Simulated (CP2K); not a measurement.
# revPBE-D3(BJ)/TZV2P-MOLOPT-PBE-GTH (core potential) run of InPH4O (SMILES O[PH][InH2])

What is the energy change on altering one bond length of InPH4O at revPBE-D3(BJ)/TZV2P-MOLOPT-PBE-GTH (core potential)? 

Program for the calculation: CP2K 2026.2.

2 further runs of the same task are left out: 2 set aside as unsound or not needed. Runs told in other sessions of the task aren't counted.

**1. Starting point**

InPH4O has 7 atoms, charge 0, and is taken as a singlet. As SMILES, `O[PH][InH2]`. The coordinates come from a PBE0-D4/def2-TZVP relaxation. This is one conformer, not always the lowest.

Bond lengths: O1–P2 1.670 Å, P2–In3 2.503 Å, O1–H4 0.960 Å, P2–H5 1.430 Å, In3–H6 1.723 Å, In3–H7 1.728 Å. Angles: O1–P2–In3 100.9°, O1–P2–H5 100.1°, In3–P2–H5 92.3°, P2–O1–H4 109.0°, P2–In3–H6 120.5°, P2–In3–H7 117.4°, H6–In3–H7 122.0°.

**2. A single-point energy at revPBE-D3(BJ)/TZV2P-MOLOPT-PBE-GTH (core potential)**

Contents of qs.inp:

```
&GLOBAL
   PROJECT_NAME qs
   RUN_TYPE ENERGY
   PRINT_LEVEL MEDIUM
&END

&FORCE_EVAL
   METHOD QS
   &DFT
      BASIS_SET_FILE_NAME BASIS_MOLOPT_UZH
      POTENTIAL_FILE_NAME POTENTIAL_UZH
      ! Quickstep
      &QS
         METHOD GPW
         EPS_DEFAULT 1.0E-10
      &END
      &MGRID
         CUTOFF 400
         REL_CUTOFF 50
         NGRIDS 4
      &END
      &POISSON
         PERIODIC NONE
         POISSON_SOLVER MULTIPOLE
      &END
      &SCF
         SCF_GUESS ATOMIC
         EPS_SCF 1.0E-06
         MAX_SCF 30
         &OT
            MINIMIZER DIIS
            PRECONDITIONER FULL_ALL
         &END
         &OUTER_SCF
            EPS_SCF 1.0E-06
            MAX_SCF 5
         &END
      &END
      ! functional
      &XC
         &XC_FUNCTIONAL
            &PBE
               PARAMETRIZATION REVPBE
            &END
         &END
         &VDW_POTENTIAL
            POTENTIAL_TYPE PAIR_POTENTIAL
            &PAIR_POTENTIAL
               TYPE DFTD3(BJ)
               PARAMETER_FILE_NAME dftd3.dat
               REFERENCE_FUNCTIONAL revPBE
               R_CUTOFF 15
            &END
         &END
      &END
      &PRINT
         &MOMENTS
            PERIODIC F
            REFERENCE COM
            MAX_MOMENT 1
         &END
         &MO_CUBES
            NLUMO 1
            NHOMO -1
            WRITE_CUBE F
         &END
         &HIRSHFELD OFF
         &END
      &END
   &END
   &SUBSYS
      ! box in angstrom
      &CELL
         ABC 12.5 10.3 9.5
         PERIODIC NONE
      &END
      &COORD
         O      4.267600     5.346350     4.537950
         P      5.489300     4.829450     3.523250
         In     7.509000     5.565350     4.804650
         H      3.477800     5.511250     4.016850
         H      5.628400     3.477350     3.966550
         H      7.390300     6.822650     5.976750
         H      9.022200     4.843750     4.385250
      &END
      &KIND O
         BASIS_SET TZV2P-MOLOPT-PBE-GTH-q6
         POTENTIAL GTH-PBE-q6
      &END
      &KIND P
         BASIS_SET TZV2P-MOLOPT-PBE-GTH-q5
         POTENTIAL GTH-PBE-q5
      &END
      &KIND In
         BASIS_SET TZV2P-MOLOPT-PBE-GTH-q13
         POTENTIAL GTH-PBE-q13
      &END
      &KIND H
         BASIS_SET TZV2P-MOLOPT-PBE-GTH-q1
         POTENTIAL GTH-PBE-q1
      &END
   &END
&END
```

Started as:

```console
$ OMP_NUM_THREADS=1 cp2k.psmp -i qs.inp -o qs.out
```

The log of the run, cut to the lines that bear on the results:

```text
CP2K| version string:                                       CP2K version 2026.2
[...]
 GLOBAL| Method name                                                        CP2K
[...]
 GLOBAL| Run type                                                         ENERGY
[...]
 DFT| Spin restricted Kohn-Sham (RKS) calculation                            RKS
 DFT| Multiplicity                                                             1
[...]
 DFT| Charge                                                                   0
[...]
 FUNCTIONAL| PBE:
[...]
 QS| Method:                                                                 GPW
[...]
 QS| Density cutoff [a.u.]:                                                200.0
[...]
 QS| Relative density cutoff [a.u.]:                                        25.0
[...]
                             - Atoms:                                          7
[...]
                             - Spherical basis functions:                    155
[...]
 Number of electrons:                                                         28
[...]
     1 OT DIIS     0.15E+00    1.4     0.19735116       -77.8509768601 -7.79E+01
[...]
     5 OT DIIS     0.15E+00    1.5     0.00000068       -81.3006648352 -1.05E-09
  *** SCF run converged in     5 steps ***
[...]
  Overlap energy of the core charge distribution:               0.00000012551638
  Self energy of the core charge distribution:               -153.52516884941420
  Core Hamiltonian energy:                                     45.55212442159690
  Hartree energy:                                              40.74309112163020
  Exchange-correlation energy:                                -14.05983481329845
  Dispersion energy:                                           -0.01087684118149
  Total energy:                                               -81.30066483515067
[...]
                     Mulliken Population Analysis
 #  Atom  Element  Kind  Atomic population                           Net charge
       1     O        1          6.279934                             -0.279934
       2     P        2          5.079387                             -0.079387
       3     In       3         12.471977                              0.528023
       4     H        4          0.894670                              0.105330
       5     H        4          1.030927                             -0.030927
       6     H        4          1.118180                             -0.118180
       7     H        4          1.124925                             -0.124925
 # Total charge                             28.000000                  0.000000
[...]
  Dipole moment [Debye]
    X= -0.6529173E+00 Y=  0.2476338E-01 Z= -0.3407553E+00  Total=      0.7369046
[...]
 WARNING : did not converge in ot_eigensolver
 number of iterations          299  exceeded maximum
 current gradient / target gradient   3.4584012304623445E-005  /    1.0000000000000001E-005
[...]
 HOMO - LUMO gap [eV] :    3.049311
 ENERGY| Total FORCE_EVAL ( QS ) energy [hartree]            -81.300664835150670
[...]
```

It took 54 s on 1 thread of Arm Neoverse V2, shared host; peak memory 0.97 GiB.

**3. The distorted shape, same level**

Contents of gas.inp:

```
&GLOBAL
  PROJECT_NAME gas
  RUN_TYPE ENERGY
  PRINT_LEVEL MEDIUM
&END GLOBAL

&FORCE_EVAL
  METHOD QS
  &DFT
    BASIS_SET_FILE_NAME BASIS_MOLOPT_UZH
    POTENTIAL_FILE_NAME POTENTIAL_UZH
    ! Quickstep
    &QS
      METHOD GPW
      EPS_DEFAULT 1.0E-10
    &END QS
    ! plane-wave cutoff in Ry
    &MGRID
      CUTOFF 400
      REL_CUTOFF 50
      NGRIDS 4
    &END MGRID
    &POISSON
      PERIODIC NONE
      POISSON_SOLVER MULTIPOLE
    &END POISSON
    &SCF
      SCF_GUESS ATOMIC
      EPS_SCF 1.0E-06
      MAX_SCF 150
      ADDED_MOS 10
      &DIAGONALIZATION
        ALGORITHM STANDARD
      &END DIAGONALIZATION
      &MIXING
        METHOD BROYDEN_MIXING
        ALPHA 0.3
        NBUFFER 8
      &END MIXING
    &END SCF
    &XC
      &XC_FUNCTIONAL
        &PBE
          PARAMETRIZATION REVPBE
        &END PBE
      &END XC_FUNCTIONAL
      &VDW_POTENTIAL
        POTENTIAL_TYPE PAIR_POTENTIAL
        &PAIR_POTENTIAL
          TYPE DFTD3(BJ)
          PARAMETER_FILE_NAME dftd3.dat
          REFERENCE_FUNCTIONAL revPBE
          R_CUTOFF 15
        &END PAIR_POTENTIAL
      &END VDW_POTENTIAL
    &END XC
    ! extra output
    &PRINT
      &MOMENTS
        PERIODIC F
        REFERENCE COM
        MAX_MOMENT 1
      &END MOMENTS
      &MO ON
        ENERGIES T
        OCCUPATION_NUMBERS T
        NDIGITS 6
        &EACH
          QS_SCF 0
        &END EACH
        ADD_LAST NUMERIC
      &END MO
      &HIRSHFELD OFF
      &END HIRSHFELD
    &END PRINT
  &END DFT
  &SUBSYS
    ! box in angstrom
    &CELL
      ABC 12.7 10.3 9.5
      PERIODIC NONE
    &END CELL
    &COORD
      SCALED T
      O    0.34857126   0.51906311   0.47767895
      P    0.44476811   0.46887864   0.37086842
      In   0.60379961   0.54032524   0.50575263
      H    0.27705079   0.53747505   0.41459568
      H    0.45572087   0.33760680   0.41753158
      H    0.59445315   0.66239320   0.62913158
      H    0.72294921   0.47026699   0.46160526
    &END COORD
    &KIND O
      BASIS_SET TZV2P-MOLOPT-PBE-GTH-q6
      POTENTIAL GTH-PBE-q6
    &END KIND
    &KIND P
      BASIS_SET TZV2P-MOLOPT-PBE-GTH-q5
      POTENTIAL GTH-PBE-q5
    &END KIND
    &KIND In
      BASIS_SET TZV2P-MOLOPT-PBE-GTH-q13
      POTENTIAL GTH-PBE-q13
    &END KIND
    &KIND H
      BASIS_SET TZV2P-MOLOPT-PBE-GTH-q1
      POTENTIAL GTH-PBE-q1
    &END KIND
  &END SUBSYS
&END FORCE_EVAL
```

Started as:

```console
$ OMP_NUM_THREADS=1 cp2k.psmp -i gas.inp > gas.out 2>&1
```

The log of the run, cut to the lines that bear on the results:

```text
CP2K| version string:                                       CP2K version 2026.2
[...]
 GLOBAL| Method name                                                        CP2K
[...]
 GLOBAL| Run type                                                         ENERGY
[...]
 DFT| Spin restricted Kohn-Sham (RKS) calculation                            RKS
 DFT| Multiplicity                                                             1
[...]
 DFT| Charge                                                                   0
[...]
 FUNCTIONAL| PBE:
[...]
 QS| Method:                                                                 GPW
[...]
 QS| Density cutoff [a.u.]:                                                200.0
[...]
 QS| Relative density cutoff [a.u.]:                                        25.0
[...]
                             - Atoms:                                          7
[...]
                             - Spherical basis functions:                    155
[...]
 Number of electrons:                                                         28
[...]
     1 NoMix/Diag. 0.30E+00    1.3     1.29941343       -81.0117706197 -8.10E+01
[...]
    24 Broy./Diag. 0.30E+00    1.7     0.00000026       -81.2890636431 -5.30E-07
  *** SCF run converged in    24 steps ***
[...]
  Overlap energy of the core charge distribution:               0.00000009427634
  Self energy of the core charge distribution:               -153.52516884941420
  Core Hamiltonian energy:                                     45.36082797717996
  Hartree energy:                                              40.88702589742275
  Exchange-correlation energy:                                -14.00092775933694
  Dispersion energy:                                           -0.01082100327499
  Total energy:                                               -81.28906364314709
[...]
  Dipole moment [Debye]
    X= -0.8055151E+00 Y=  0.5296736E-01 Z= -0.4065840E+00  Total=      0.9038643
 ENERGY| Total FORCE_EVAL ( QS ) energy [hartree]            -81.289063643147088
[...]
```

Run time: 42 s. Hardware: 1 thread of Arm Neoverse V2, shared host; peak memory 1.7 GiB.

**4. What came out**

At revPBE-D3(BJ)/TZV2P-MOLOPT-PBE-GTH (core potential):

```
                                                         quantity          value
                                        first shape: total energy   -81.30066 Eh
                                       first shape: dipole moment         0.74 D
                                         first shape: HOMO energy       -5.43 eV
                                         first shape: LUMO energy       -2.38 eV
                                       first shape: HOMO–LUMO gap        3.05 eV
                                   first shape: dispersion energy  -28.56 kJ/mol
                                    distorted shape: total energy   -81.28906 Eh
                                   distorted shape: dipole moment         0.90 D
                                     distorted shape: HOMO energy       -5.39 eV
                                     distorted shape: LUMO energy       -2.38 eV
                                   distorted shape: HOMO–LUMO gap        3.01 eV
                               distorted shape: dispersion energy  -28.41 kJ/mol
energy change with the O1–H4 bond stretched from 0.960 to 1.105 Å       0.316 eV
```

**Reading.** With the O1–H4 bond stretched from 0.960 to 1.105 Å the energy rises by 0.32 eV (7.3 kcal/mol). The first shape isn't relaxed at this level, so the change isn't measured from a minimum.
